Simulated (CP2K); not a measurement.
**One shape, several levels: CH3F2In (SMILES F[CH2][InH][F])**

We compute a comparison of 3 runs (GFN2-xTB, GFN1-xTB, IPEA1-xTB) of CH3F2In. 

The calculation is run with CP2K 2026.2.

3 further runs of the same task are left out: 1 that didn't finish, 2 set aside as unsound or not needed.

**1. Starting point**

CH3F2In has 7 atoms, charge 0, and is taken as a singlet. SMILES: `F[CH2][InH][F]`. The shape comes from GFN2-xTB, which is rough for such elements, and wasn't checked as a minimum. This is one conformer, not always the lowest.

Bond lengths: F1–C2 1.371 Å, C2–In3 2.255 Å, In3–F4 1.968 Å, C2–H5 1.094 Å, C2–H6 1.092 Å, In3–H7 1.727 Å. Angles: F1–C2–In3 109.5°, C2–In3–F4 103.6°, F1–C2–H5 108.7°, F1–C2–H6 108.1°, In3–C2–H5 105.2°, In3–C2–H6 113.0°, C2–In3–H7 144.2°, F4–In3–H7 112.1°, H5–C2–H6 112.1°.

**2. Energy and gradient at GFN2-xTB (run 1)**

Input file run.inp:

```
&GLOBAL
 PROJECT run
 RUN_TYPE ENERGY_FORCE
 PRINT_LEVEL MEDIUM
&END GLOBAL
&FORCE_EVAL
 METHOD QUICKSTEP
 &DFT
  &QS
   METHOD XTB
   EPS_DEFAULT 1.0E-10
   &XTB
    GFN_TYPE TBLITE
    &TBLITE
     METHOD GFN2
    &END TBLITE
    CHECK_ATOMIC_CHARGES F
   &END XTB
  &END QS
  &POISSON
   PERIODIC NONE
   POISSON_SOLVER ANALYTIC
  &END POISSON
  &SCF
   SCF_GUESS ATOMIC
   EPS_SCF 1.0E-06
   MAX_SCF 150
   ADDED_MOS 8
   &DIAGONALIZATION
    ALGORITHM STANDARD
   &END DIAGONALIZATION
   &MIXING
    METHOD DIRECT_P_MIXING
    ALPHA 0.4
   &END MIXING
   &SMEAR ON
    METHOD FERMI_DIRAC
    ELECTRONIC_TEMPERATURE [K] 300
   &END SMEAR
  &END SCF
  &PRINT
   &MOMENTS
    PERIODIC F
    REFERENCE COM
    MAX_MOMENT 1
   &END MOMENTS
   &MO ON
    ENERGIES T
    OCCUPATION_NUMBERS T
    NDIGITS 6
    &EACH
     QS_SCF 0
    &END EACH
    ADD_LAST NUMERIC
   &END MO
   &HIRSHFELD OFF
   &END HIRSHFELD
  &END PRINT
 &END DFT
 &SUBSYS
  &CELL
   ABC 19.3 19.7 19.1
   PERIODIC NONE
  &END CELL
  &COORD
   F      9.759435    11.688275     9.876020
   C      8.986445    10.565055    10.015930
   In     9.839735     8.900795     8.756030
   F      8.244845     8.011725     8.021910
   H      7.996445    10.764925     9.595470
   H      8.939885    10.315955    11.078090
   H     11.303555     8.208485     8.154420
  &END COORD
 &END SUBSYS
 &PRINT
  &FORCES ON
  &END FORCES
 &END PRINT
&END FORCE_EVAL
```

Started as:

```sh
$ OMP_NUM_THREADS=1 cp2k.psmp -i run.inp -o run.out
```

The log of the run:

```text
CP2K| version string:                                       CP2K version 2026.2
[...]
 GLOBAL| Method name                                                        CP2K
[...]
 GLOBAL| Run type                                                   ENERGY_FORCE
[...]
                             - Atoms:                                          7
[...]
                             - Spherical basis functions:                     24
[...]
 Number of electrons:                                                         24
[...]
  *** SCF run converged in    15 steps ***
[...]
  Fermi energy:                                                -0.33544675632319
[...]
 TB_DIPOLE| Moment [Debye]          1.48322695       0.75772626       1.87651359
 TB_DIPOLE| Derivative [a.u.]       0.00000000       0.00000000       0.00000000
[...]
 ENERGY| Total FORCE_EVAL ( QS ) energy [hartree]            -14.359989393783168
 FORCES| Atomic forces [hartree/bohr]
 FORCES|   Atom     x               y               z               |f|
 FORCES|      1  4.30671284E-05  1.59530661E-05  3.92654654E-05   6.04239575E-05
 FORCES|      2  5.72713082E-06 -1.17801136E-05  5.91227226E-05   6.05563162E-05
 FORCES|      3 -5.14115651E-05  4.69620607E-05 -9.49459455E-05   1.17742587E-04
 FORCES|      4  1.21859578E-05 -4.06653089E-05  9.96920926E-05   1.08354410E-04
 FORCES|      5  6.56056105E-05 -8.41216702E-06 -9.04965090E-05   1.12091386E-04
 FORCES|      6 -7.31154557E-05 -2.23700596E-05  1.13204703E-06   7.64694119E-05
 FORCES|      7 -2.05880674E-06  2.03125223E-05 -1.37698731E-05   2.46261376E-05
 FORCES| Sum    -2.60208521E-17  1.76060880E-16  1.74658194E-18
 FORCES| Total atomic force                                       1.77981934E-16
[...]
```

Run time: 1.1 s. Hardware: 1 thread of Intel Xeon 6975P-C (Granite Rapids), shared host; peak memory 0.19 GiB.

**3. A single-point energy at GFN1-xTB (run 2)**

Input file gas.inp:

```
&GLOBAL
 PROJECT_NAME gas
 RUN_TYPE ENERGY
 PRINT_LEVEL MEDIUM
&END GLOBAL
&FORCE_EVAL
 METHOD QS
 &DFT
  CHARGE 0
  MULTIPLICITY 1
  &QS
   METHOD XTB
   EPS_DEFAULT 1.0E-10
   &XTB
    GFN_TYPE 1
    CHECK_ATOMIC_CHARGES F
   &END XTB
  &END QS
  &POISSON
   PERIODIC NONE
   POISSON_SOLVER ANALYTIC
  &END POISSON
  &SCF
   SCF_GUESS ATOMIC
   EPS_SCF 1.0E-07
   MAX_SCF 100
   ADDED_MOS 4
   &DIAGONALIZATION
    ALGORITHM STANDARD
   &END DIAGONALIZATION
   &MIXING
    METHOD DIRECT_P_MIXING
    ALPHA 0.4
   &END MIXING
   &SMEAR ON
    METHOD FERMI_DIRAC
    ELECTRONIC_TEMPERATURE [K] 300
   &END SMEAR
  &END SCF
  &PRINT
   &MOMENTS
    PERIODIC F
    REFERENCE COM
    MAX_MOMENT 1
   &END MOMENTS
   &MO ON
    ENERGIES T
    OCCUPATION_NUMBERS T
    NDIGITS 6
    &EACH
     QS_SCF 0
    &END EACH
    ADD_LAST NUMERIC
   &END MO
   &HIRSHFELD OFF
   &END HIRSHFELD
  &END PRINT
 &END DFT
 &SUBSYS
  &CELL
   ABC [angstrom] 13.3 13.7 13.1
   PERIODIC NONE
  &END CELL
  &COORD
   UNIT bohr
   F      0.8762093     3.6074116     0.9811080
   C     -0.5845301     1.4848334     1.2454996
   In     1.0279543    -1.6601622    -1.1353664
   F     -1.9859510    -3.3402610    -2.5226521
   H     -2.4553589     1.8625330     0.4509453
   H     -0.6725157     1.0141026     3.2526911
   H      3.7941732    -2.9684385    -2.2722445
  &END COORD
  &TOPOLOGY
   &CENTER_COORDINATES
   &END CENTER_COORDINATES
  &END TOPOLOGY
 &END SUBSYS
&END FORCE_EVAL
```

Started as:

```sh
$ OMP_NUM_THREADS=1 cp2k.psmp gas.inp > gas.out
```

The log of the run:

```text
CP2K| version string:                                       CP2K version 2026.2
[...]
 GLOBAL| Method name                                                        CP2K
[...]
 GLOBAL| Run type                                                         ENERGY
[...]
                             - Atoms:                                          7
[...]
                             - Spherical basis functions:                     27
[...]
 Number of electrons:                                                         24
[...]
     1 P_Mix/Diag. 0.40E+00    0.0     0.51695894       -15.4446327112 -1.54E+01
[...]
    17 DIIS/Diag.  0.31E-07    0.0     0.00000004       -15.5350454532 -1.42E-14
  *** SCF run converged in    17 steps ***
[...]
  Fermi energy:                                                -0.26604196440139
[...]
 TB_DIPOLE| Moment [Debye]          2.37072571      -0.17157825       1.40066719
 TB_DIPOLE| Derivative [a.u.]       0.00000000       0.00000000       0.00000000
[...]
 ENERGY| Total FORCE_EVAL ( QS ) energy [hartree]            -15.535045453228514
[...]
```

Run time: 1.1 s. Hardware: 1 thread of Intel Xeon 6975P-C (Granite Rapids), shared host; peak memory 0.2 GiB.

**4. Energy and gradient at IPEA1-xTB (run 3)**

Input file calc.inp:

```
&GLOBAL
    PROJECT_NAME calc
    RUN_TYPE ENERGY_FORCE
    PRINT_LEVEL MEDIUM
&END GLOBAL

&FORCE_EVAL
    METHOD QUICKSTEP
    &DFT
        &QS
            METHOD XTB
            EPS_DEFAULT 1.0E-10
            &XTB
                GFN_TYPE TBLITE
                &TBLITE
                    METHOD IPEA1
                &END TBLITE
                CHECK_ATOMIC_CHARGES F
            &END XTB
        &END QS
        &POISSON
            PERIODIC NONE
            POISSON_SOLVER ANALYTIC
        &END POISSON
        &SCF
            SCF_GUESS ATOMIC
            EPS_SCF 1.0E-07
            MAX_SCF 51
            ADDED_MOS 2
            &DIAGONALIZATION
                ALGORITHM STANDARD
            &END DIAGONALIZATION
            &MIXING
                METHOD DIRECT_P_MIXING
                ALPHA 1
            &END MIXING
            &SMEAR ON
                METHOD FERMI_DIRAC
                ELECTRONIC_TEMPERATURE [K] 300
            &END SMEAR
        &END SCF
        &PRINT
            &MOMENTS
                PERIODIC F
                REFERENCE COM
                MAX_MOMENT 1
            &END MOMENTS
            &MO ON
                ENERGIES T
                OCCUPATION_NUMBERS T
                NDIGITS 6
                &EACH
                    QS_SCF 0
                &END EACH
                ADD_LAST NUMERIC
            &END MO
            &HIRSHFELD OFF
            &END HIRSHFELD
        &END PRINT
    &END DFT
    &SUBSYS
        &CELL
            ABC 11.3 11.7 11.1
            PERIODIC NONE
        &END CELL
        &COORD
            F      5.759435     7.688275     5.876020
            C      4.986445     6.565055     6.015930
            In     5.839735     4.900795     4.756030
            F      4.244845     4.011725     4.021910
            H      3.996445     6.764925     5.595470
            H      4.939885     6.315955     7.078090
            H      7.303555     4.208485     4.154420
        &END COORD
    &END SUBSYS
    &PRINT
        &FORCES ON
        &END FORCES
    &END PRINT
&END FORCE_EVAL
```

Started as:

```sh
$ OMP_NUM_THREADS=1 cp2k.psmp -i calc.inp > calc.out 2>&1
```

The log of the run:

```text
CP2K| version string:                                       CP2K version 2026.2
[...]
 GLOBAL| Method name                                                        CP2K
[...]
 GLOBAL| Run type                                                   ENERGY_FORCE
[...]
                             - Atoms:                                          7
[...]
                             - Spherical basis functions:                     30
[...]
 Number of electrons:                                                         24
[...]
  *** SCF run converged in    14 steps ***
[...]
  Fermi energy:                                                -0.32197269146105
[...]
 TB_DIPOLE| Moment [Debye]          1.36309941       0.47207552       1.55322985
 TB_DIPOLE| Derivative [a.u.]       0.00000000       0.00000000       0.00000000
[...]
 ENERGY| Total FORCE_EVAL ( QS ) energy [hartree]            -16.351502543676872
 FORCES| Atomic forces [hartree/bohr]
 FORCES|   Atom     x               y               z               |f|
 FORCES|      1 -1.07725840E-03  6.84490379E-03  2.56808890E-03   7.38974114E-03
 FORCES|      2  1.08079738E-02 -2.09830256E-02 -1.47631422E-02   2.78397203E-02
 FORCES|      3  8.15238970E-03  6.27961665E-03  6.74122801E-03   1.23019998E-02
 FORCES|      4 -3.04721476E-03 -1.80554152E-03 -1.45196440E-03   3.82801496E-03
 FORCES|      5 -2.12020816E-03  3.82984873E-03  4.32502739E-03   6.15377006E-03
 FORCES|      6 -4.55872310E-03  3.71379531E-03  1.40581323E-03   6.04570448E-03
 FORCES|      7 -8.15695907E-03  2.12040264E-03  1.17494906E-03   8.50955898E-03
 FORCES| Sum     2.15105711E-16 -1.31405303E-16  4.57533317E-17
 FORCES| Total atomic force                                       2.56185847E-16
[...]
```

It took 1 s on 1 thread of Intel Xeon 6975P-C (Granite Rapids), shared host; peak memory 0.19 GiB.

**5. The series**

```tsv
run	level	task	SCF convergence threshold	energy (Eh)	dipole moment (D)	HOMO energy (eV)	LUMO energy (eV)	wall time
1	GFN2-xTB	gradient	1e-06	-14.359989	2.51	-11.54	-8.23	1.1 s
2	GFN1-xTB	energy	1e-07	-15.535045	2.76	-11.28	-6.34	1.1 s
3	IPEA1-xTB	gradient	1e-07	-16.351503	2.12	-11.97	-7.87	1 s
```

**6. Summary of results**

```
                                        quantity         value
                             run 3: total energy  -16.35150 Eh
run 3: dipole moment (from atomic charges alone)        2.12 D
                              run 3: HOMO energy     -11.97 eV
                              run 3: LUMO energy      -7.87 eV
                            run 3: HOMO–LUMO gap       4.10 eV
                 run 3: largest force on an atom    1.432 eV/Å
```

In words: The dipole moment (its size) runs from 2.12 D (IPEA1-xTB) to 2.76 D (GFN1-xTB). The HOMO–LUMO gap runs from 3.31 eV (GFN2-xTB) to 4.94 eV (GFN1-xTB). Force-field and semi-empirical energies have zeros of their own, so their totals don't compare. All runs together took 3.2 s, the longest 1.1 s.
